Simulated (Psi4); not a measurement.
# InSiH3ClO (SMILES [SiH3][O][In][Cl]): U-r2SCAN/def2-SVP (core potential)

What is the vertical ionisation energy of InSiH3ClO at U-r2SCAN/def2-SVP (core potential)? 

Program for the calculation: Psi4 1.11.

### 1 The molecule

InSiH3ClO: 7 atoms, total charge 0, spin state doublet. SMILES: `[SiH3][O][In][Cl]`. Geometry: relaxed at PBE0-D4/def2-TZVP. This is one conformer, not always the lowest.

Bond lengths: Si1–O2 1.634 Å, O2–In3 1.993 Å, In3–Cl4 2.351 Å, Si1–H5 1.491 Å, Si1–H6 1.486 Å, Si1–H7 1.491 Å. Angles: Si1–O2–In3 137.3°, O2–In3–Cl4 115.6°, O2–Si1–H5 111.6°, O2–Si1–H6 108.5°, O2–Si1–H7 111.6°, H5–Si1–H6 108.8°, H5–Si1–H7 107.5°, H6–Si1–H7 108.8°.

### 2 The energy at U-r2SCAN/def2-SVP (core potential)

The input, clh3inosi.xyz:

```xyz
7
ClH3InOSi
Si     0.016600     1.144600     0.460800
O      0.203700    -0.441600     0.114500
In    -0.437600    -1.723300    -1.270600
Cl     0.330700    -3.933200    -1.041200
H      0.496200     2.009500    -0.655300
H      0.803700     1.457800     1.681900
H     -1.413400     1.486100     0.709900
```

The input, run_ase.py:

```python
import numpy as np
from ase.calculators.psi4 import Psi4
from ase.io import read

mol = read('clh3inosi.xyz')
calc = Psi4(atoms=mol, method='r2scan', basis='def2-SVP', memory='2200MB', num_threads=1, charge=0, multiplicity=2, label='calc', reference='uks')
calc.psi4.set_options({'puream': True, 'e_convergence': 1e-09, 'd_convergence': 1e-08, 'scf_type': 'pk', 'dft_radial_points': 99, 'dft_spherical_points': 590, 'maxiter': 100})
mol.calc = calc

print(f'energy: {mol.get_potential_energy():.6f} eV')
```

On the command line:

```bash
$ python run_ase.py
```

calc.dat, shortened:

```text
[...]
    !!!  WARNING: ECP capability is in beta. Please check occupations closely.  !!!
[...]
  Running in c1 symmetry.
[...]
  Nuclear repulsion =  283.742748487817153
[...]
  Multiplicity = 2
[...]
  Nalpha       = 32
  Nbeta        = 31
[...]
    Number of basis functions: 91
[...]
   @UKS iter   1: -1016.29317826772240   -9.04710e-01   9.23205e-03 DIIS/ADIIS
[...]
   @UKS iter  14: -1016.61148012975025   -3.29692e-12   4.11395e-09 DIIS
[...]
   @S^2 Observed:                7.544885971E-01
[...]
    Orbital Energies [Eh]
    ---------------------
    Alpha Occupied:
       1A   -101.155305     2A    -65.834405     3A    -18.962075
       4A     -9.354067     5A     -7.103856     6A     -7.096418
       7A     -7.096001     8A     -5.222659     9A     -4.650371
      10A     -3.568865    11A     -3.566629    12A     -3.566520
      13A     -3.057292    14A     -3.052214    15A     -3.049200
      16A     -0.921848    17A     -0.784560    18A     -0.749528
      19A     -0.748085    20A     -0.747401    21A     -0.741739
      22A     -0.721934    23A     -0.498344    24A     -0.417904
      25A     -0.358144    26A     -0.348564    27A     -0.348074
      28A     -0.294096    29A     -0.292787    30A     -0.287108
      31A     -0.272792    32A     -0.229813
[...]
  @UKS Final Energy: -1016.61148012975025
   => Energetics <=
    Nuclear Repulsion Energy =            283.7427484878171526
    One-Electron Energy =               -2042.8261532840920154
    Two-Electron Energy =                 818.1407293790605308
    DFT Exchange-Correlation Energy =     -75.6688047125359589
    Empirical Dispersion Energy =           0.0000000000000000
    VV10 Nonlocal Energy =                  0.0000000000000000
    Total Energy =                      -1016.6114801297502481
  UHF NO Occupations:
  HONO-2 :   30  A 1.9996792
  HONO-1 :   31  A 1.9986377
[...]
 Multipole Moments:
 ------------------------------------------------------------------------------------
     Multipole            Electronic (a.u.)      Nuclear  (a.u.)        Total (a.u.)
 ------------------------------------------------------------------------------------
 L = 1.  Multiply by 2.5417464519 to convert [e a0] to [Debye]
 Dipole X            :        -18.3549195           17.7941357           -0.5607838
 Dipole Y            :        -22.5914747           23.0309262            0.4394515
 Dipole Z            :        -34.2925802           33.6771639           -0.6154163
 Magnitude           :                                                    0.9414528
[...]
```

The script printed:

```text
energy: -27663.407423 eV
```

Run time: 34 s. Hardware: 1 thread of Intel Xeon 6975P-C (Granite Rapids), shared host; peak memory 1.3 GiB.

### 3 The singlet cation: energy and gradient at r2SCAN/def2-SVP (core potential)

The input, job.json:

```json
{
 "schema_name": "qcschema_input",
 "schema_version": 1,
 "molecule": {
  "schema_name": "qcschema_molecule",
  "schema_version": 2,
  "symbols": ["Si", "O", "In", "Cl", "H", "H", "H"],
  "geometry": [0.03136945, 2.16298052, 0.8707858, 0.38493721, -0.83450306, 0.21637364, -0.82694415, -3.25656503, -2.40108601, 0.62493243, -7.43267079, -1.96758284, 0.9376821, 3.79740465, -1.23833753, 1.51877289, 2.75484274, 3.17833037, -2.6709389, 2.80832199, 1.34151658],
  "molecular_charge": 1,
  "molecular_multiplicity": 1,
  "fix_symmetry": "c1",
  "fix_com": true,
  "fix_orientation": true
 },
 "driver": "gradient",
 "model": {
  "method": "r2scan",
  "basis": "def2-SVP"
 },
 "keywords": {
  "reference": "rks",
  "puream": true,
  "e_convergence": 1e-09,
  "d_convergence": 1e-08,
  "scf_type": "pk",
  "dft_radial_points": 99,
  "dft_spherical_points": 590,
  "scf_properties": ["LOWDIN_CHARGES", "QUADRUPOLE", "WIBERG_LOWDIN_INDICES"]
 }
}
```

On the command line:

```bash
$ psi4 --qcschema job.json -n 1 --memory 2200MB
```

stdout, shortened:

```text
[...]
  Running in c1 symmetry.
[...]
  Nuclear repulsion =  283.742748805368592
[...]
  Multiplicity = 1
[...]
  Nalpha       = 31
  Nbeta        = 31
[...]
    Number of basis functions: 91
[...]
   @RKS iter   1: -1015.98700590908368   -6.25841e-01   8.57305e-03 ADIIS/DIIS
[...]
   @RKS iter  15: -1016.28205123140106   -2.38742e-12   1.55045e-09 DIIS
[...]
  @RKS Final Energy: -1016.28205123140106
   => Energetics <=
    Nuclear Repulsion Energy =            283.7427488053685920
    One-Electron Energy =               -2029.2827997108627187
    Two-Electron Energy =                 804.5912689945123475
    DFT Exchange-Correlation Energy =     -75.3332693204193191
    Empirical Dispersion Energy =           0.0000000000000000
    VV10 Nonlocal Energy =                  0.0000000000000000
    Total Energy =                      -1016.2820512314010557
[...]
 Multipole Moments:
 ------------------------------------------------------------------------------------
     Multipole            Electronic (a.u.)      Nuclear  (a.u.)        Total (a.u.)
 ------------------------------------------------------------------------------------
 L = 1.  Multiply by 2.5417464519 to convert [e a0] to [Debye]
 Dipole X            :          2.4085033           -3.4377898           -1.0292865
 Dipole Y            :        159.7528331         -161.7769969           -2.0241638
 Dipole Z            :         64.4563628          -66.6682147           -2.2118519
 Magnitude           :                                                    3.1700092
 L = 2.  Multiply by 1.3450342976 to convert [e a0^2] to [Debye ang]
 Quadrupole XX       :        -67.6899175           32.5187816          -35.1711358
 Quadrupole XY       :         27.0842596          -23.7866906            3.2975690
[...]
  -Total Gradient:
     Atom            X                  Y                   Z
    ------   -----------------  -----------------  -----------------
       1        0.012401938933    -0.051508449002    -0.002342403679
       2        0.003599252846     0.035647619487     0.018662849602
       3       -0.019062275605     0.015438879542    -0.020721136283
       4        0.009647258198    -0.012725867614     0.008616255265
       5       -0.002086229472     0.002951359984     0.000490841769
       6       -0.004530547466     0.006287551255    -0.003928503880
       7       -0.000008489050     0.003507514045    -0.000985326148
[...]
```

The result, in JSON:

```text
{
 "driver": "gradient",
 "model": {
  "method": "r2scan",
  "basis": "def2-SVP"
 },
 "success": true,
 "return_result": [0.012401938933050128, -0.05150844900169284, -0.0023424036790497156, 0.0035992528463373447, 0.03564761948672321, 0.018662849602466232, -0.0190622756049722, 0.01543887954194953, -0.020721136282989244, 0.009647258198493033, -0.01272586761355321, 0.0086162552648755, -0.0020862294717336194, 0.002951359984425417, 0.0004908417694366868, -0.0045305474656505, 0.006287551254965232, -0.00392850388009916, -8.489049642207425e-06, 0.0035075140446942307, -0.0009853261475244422],
 "properties": {
  "calcinfo_nbasis": 91,
  "calcinfo_nmo": 91,
  "calcinfo_nalpha": 31,
  "calcinfo_nbeta": 31,
  "calcinfo_natom": 7,
  "nuclear_repulsion_energy": 283.7427488053686,
  "return_energy": -1016.282051231401,
  "return_gradient": [0.012401938933050128, -0.05150844900169284, -0.0023424036790497156, 0.0035992528463373447, 0.03564761948672321, 0.018662849602466232, -0.0190622756049722, 0.01543887954194953, -0.020721136282989244, 0.009647258198493033, -0.01272586761355321, 0.0086162552648755, -0.0020862294717336194, 0.002951359984425417, 0.0004908417694366868, -0.0045305474656505, 0.006287551254965232, -0.00392850388009916, -8.489049642207425e-06, 0.0035075140446942307, -0.0009853261475244422],
  "scf_one_electron_energy": -2029.2827997108627,
  "scf_two_electron_energy": 804.5912689945123,
  "scf_xc_energy": -75.33326932041932,
  "scf_dipole_moment": [-1.0292864845936172, -2.0241637611535737, -2.211851924387247],
  "scf_total_energy": -1016.282051231401,
  "scf_total_gradient": [0.012401938933050128, -0.05150844900169284, -0.0023424036790497156, 0.0035992528463373447, 0.03564761948672321, 0.018662849602466232, -0.0190622756049722, 0.01543887954194953, -0.020721136282989244, 0.009647258198493033, -0.01272586761355321, 0.0086162552648755, -0.0020862294717336194, 0.002951359984425417, 0.0004908417694366868, -0.0045305474656505, 0.006287551254965232, -0.00392850388009916, -8.489049642207425e-06, 0.0035075140446942307, -0.0009853261475244422],
  "scf_iterations": 15
 }
}
```

Wall time 31 s (1 thread of Intel Xeon 6975P-C (Granite Rapids), shared host); peak memory 1.3 GiB.

### 4 Outcome

At U-r2SCAN/def2-SVP (core potential):

```
                                             quantity           value
                      doublet InSiH3ClO: total energy  -1016.61148 Eh
                     doublet InSiH3ClO: dipole moment          2.39 D
doublet InSiH3ClO: HOMO energy (highest over α and β)        -6.25 eV
 doublet InSiH3ClO: LUMO energy (lowest over α and β)        -4.83 eV
                              doublet InSiH3ClO: ⟨S²⟩           0.754
                         singlet cation: total energy  -1016.28205 Eh
                          singlet cation: HOMO energy       -12.29 eV
                          singlet cation: LUMO energy       -11.51 eV
                        singlet cation: HOMO–LUMO gap         0.78 eV
             singlet cation: largest force on an atom      2.727 eV/Å
   vertical ionisation energy (to the singlet cation)        8.964 eV
```

In words: Removing an electron at fixed nuclei costs 8.96 eV (207 kcal/mol). Only the singlet of the ionised species was computed; a triplet could lie lower.
